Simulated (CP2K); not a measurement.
# GFN2-xTB run of AlSbH3F (SMILES [F][AlH][SbH2])

What is the vertical ionisation energy of AlSbH3F at GFN2-xTB? 

The results are computed with CP2K 2026.2.

1 further run of the same task is left out (set aside as unsound or not needed).

### Step 1. The molecule

The species is AlSbH3F (6 atoms), meant as a singlet with charge 0. As SMILES, `[F][AlH][SbH2]`. Geometry: relaxed at PBE0-D4/def2-TZVP. This is one conformer, not always the lowest.

Bond lengths: F1–Al2 1.653 Å, Al2–Sb3 2.636 Å, Al2–H4 1.582 Å, Sb3–H5 1.710 Å, Sb3–H6 1.709 Å. Angles: F1–Al2–Sb3 116.3°, F1–Al2–H4 116.4°, Sb3–Al2–H4 127.3°, Al2–Sb3–H5 88.3°, Al2–Sb3–H6 87.8°, H5–Sb3–H6 91.6°.

### Step 2. A single-point energy at GFN2-xTB

mol.inp reads:

```
&FORCE_EVAL
   METHOD QUICKSTEP
   &DFT
      &QS
         METHOD XTB
         EPS_DEFAULT 1.0E-10
         &XTB
            GFN_TYPE TBLITE
            &TBLITE
               METHOD GFN2
            &END TBLITE
            CHECK_ATOMIC_CHARGES F
         &END XTB
      &END QS
      &POISSON
         PERIODIC NONE
         POISSON_SOLVER ANALYTIC
      &END POISSON
      &SCF
         SCF_GUESS ATOMIC
         EPS_SCF 1.0E-07
         MAX_SCF 150
         ADDED_MOS 4
         &DIAGONALIZATION
            ALGORITHM STANDARD
         &END DIAGONALIZATION
         &MIXING
            METHOD DIRECT_P_MIXING
            ALPHA 0.4
         &END MIXING
      &END SCF
      &PRINT
         &MOMENTS
            PERIODIC F
            REFERENCE COM
            MAX_MOMENT 1
         &END MOMENTS
         &MO ON
            ENERGIES T
            OCCUPATION_NUMBERS T
            NDIGITS 6
            &EACH
               QS_SCF 0
            &END EACH
            ADD_LAST NUMERIC
         &END MO
         &HIRSHFELD OFF
         &END HIRSHFELD
      &END PRINT
   &END DFT
   &SUBSYS
      &CELL
         ABC 10.4 11.6 10.7
         PERIODIC NONE
      &END CELL
      &COORD
         F     -1.114600    -1.632400     1.262300
         Al    -0.336100    -1.039300    -0.069800
         Sb     1.279900     1.003700     0.334800
         H     -0.594800    -1.800700    -1.431700
         H      0.842100     1.592000    -1.209900
         H     -0.034400     1.812900     1.068100
      &END COORD
      &TOPOLOGY
         &CENTER_COORDINATES
         &END CENTER_COORDINATES
      &END TOPOLOGY
   &END SUBSYS
&END FORCE_EVAL

&GLOBAL
   PROJECT_NAME mol
   RUN_TYPE ENERGY
   PRINT_LEVEL MEDIUM
&END GLOBAL
```

Started as:

```console
$ OMP_NUM_THREADS=1 cp2k.psmp -i mol.inp > mol.out 2>&1
```

The program printed:

```text
CP2K| version string:                                       CP2K version 2026.2
[...]
 GLOBAL| Method name                                                        CP2K
[...]
 GLOBAL| Run type                                                         ENERGY
[...]
                             - Atoms:                                          6
[...]
                             - Spherical basis functions:                     25
[...]
 Number of electrons:                                                         18
[...]
  *** SCF run converged in    16 steps ***
[...]
  Fermi energy:                                                -0.28076557247563
[...]
 TB_DIPOLE| Moment [Debye]          2.14481553       1.15484358      -0.09776926
 TB_DIPOLE| Derivative [a.u.]       0.00000000       0.00000000       0.00000000
[...]
 ENERGY| Total FORCE_EVAL ( QS ) energy [hartree]             -9.616411475214393
[...]
```

It took 0.24 s on 1 thread of Arm Neoverse V2, shared host.

### Step 3. The doublet cation

job.inp reads:

```
&FORCE_EVAL
   METHOD QS
   &DFT
      CHARGE 1
      MULTIPLICITY 2
      UKS T
      &QS
         METHOD XTB
         EPS_DEFAULT 1.0E-10
         &XTB
            GFN_TYPE TBLITE
            &TBLITE
               METHOD GFN2
            &END TBLITE
            CHECK_ATOMIC_CHARGES F
         &END XTB
      &END QS
      # no periodic images
      &POISSON
         PERIODIC NONE
         POISSON_SOLVER ANALYTIC
      &END POISSON
      # SCF settings
      &SCF
         SCF_GUESS ATOMIC
         EPS_SCF 1.0E-07
         MAX_SCF 150
         ADDED_MOS 4
         &DIAGONALIZATION
            ALGORITHM STANDARD
         &END DIAGONALIZATION
         &MIXING
            METHOD DIRECT_P_MIXING
            ALPHA 0.4
         &END MIXING
         &SMEAR ON
            METHOD FERMI_DIRAC
            ELECTRONIC_TEMPERATURE [K] 300
            FIXED_MAGNETIC_MOMENT 1.0
         &END SMEAR
      &END SCF
      &PRINT
         &MOMENTS
            PERIODIC F
            REFERENCE COM
            MAX_MOMENT 1
         &END MOMENTS
         &MO ON
            ENERGIES T
            OCCUPATION_NUMBERS T
            NDIGITS 6
            &EACH
               QS_SCF 0
            &END EACH
            ADD_LAST NUMERIC
         &END MO
         &HIRSHFELD OFF
         &END HIRSHFELD
      &END PRINT
   &END DFT
   &SUBSYS
      &CELL
         ABC 10.4 11.6 10.7
         PERIODIC NONE
      &END CELL
      &COORD
         F     -1.114600    -1.632400     1.262300
         Al    -0.336100    -1.039300    -0.069800
         Sb     1.279900     1.003700     0.334800
         H     -0.594800    -1.800700    -1.431700
         H      0.842100     1.592000    -1.209900
         H     -0.034400     1.812900     1.068100
      &END COORD
      &TOPOLOGY
         &CENTER_COORDINATES
         &END CENTER_COORDINATES
      &END TOPOLOGY
   &END SUBSYS
&END FORCE_EVAL

&GLOBAL
   PROJECT job
   RUN_TYPE ENERGY
   PRINT_LEVEL MEDIUM
&END GLOBAL
```

Started as:

```console
$ OMP_NUM_THREADS=1 cp2k.psmp job.inp > job.out
```

The program printed:

```text
CP2K| version string:                                       CP2K version 2026.2
[...]
 GLOBAL| Method name                                                        CP2K
[...]
 GLOBAL| Run type                                                         ENERGY
[...]
                             - Atoms:                                          6
[...]
                             - Spherical basis functions:                     25
[...]
 Number of electrons:                                                          9
[...]
  *** SCF run converged in    21 steps ***
[...]
  Fermi energy:                                                -0.55243157800736
[...]
 TB_DIPOLE| Moment [Debye]         -0.28436599      -0.13459045      -2.57940142
 TB_DIPOLE| Derivative [a.u.]       0.00000000       0.00000000       0.00000000
[...]
 ENERGY| Total FORCE_EVAL ( QS ) energy [hartree]             -9.150241716527239
[...]
```

It took 0.26 s on 1 thread of Arm Neoverse V2, shared host.

### Step 4. What came out

At GFN2-xTB:

```
                                                  quantity         value
                             singlet AlSbH3F: total energy   -9.61641 Eh
singlet AlSbH3F: dipole moment (from atomic charges alone)        2.44 D
                              singlet AlSbH3F: HOMO energy      -9.75 eV
                              singlet AlSbH3F: LUMO energy      -6.74 eV
                            singlet AlSbH3F: HOMO–LUMO gap       3.00 eV
                        singlet AlSbH3F: dispersion energy  -8.43 kJ/mol
                              doublet cation: total energy   -9.15024 Eh
        doublet cation: HOMO energy (highest over α and β)     -16.05 eV
         doublet cation: LUMO energy (lowest over α and β)     -15.65 eV
                         doublet cation: dispersion energy  -6.03 kJ/mol
        vertical ionisation energy (to the doublet cation)     12.685 eV
```

Removing an electron at fixed nuclei costs 12.69 eV (1224 kJ/mol). No empirical shift is applied, and without it xTB methods put this difference several eV too high. The dipole (singlet AlSbH3F) comes from point charges on the atoms alone, without atomic dipoles, so it is partial.
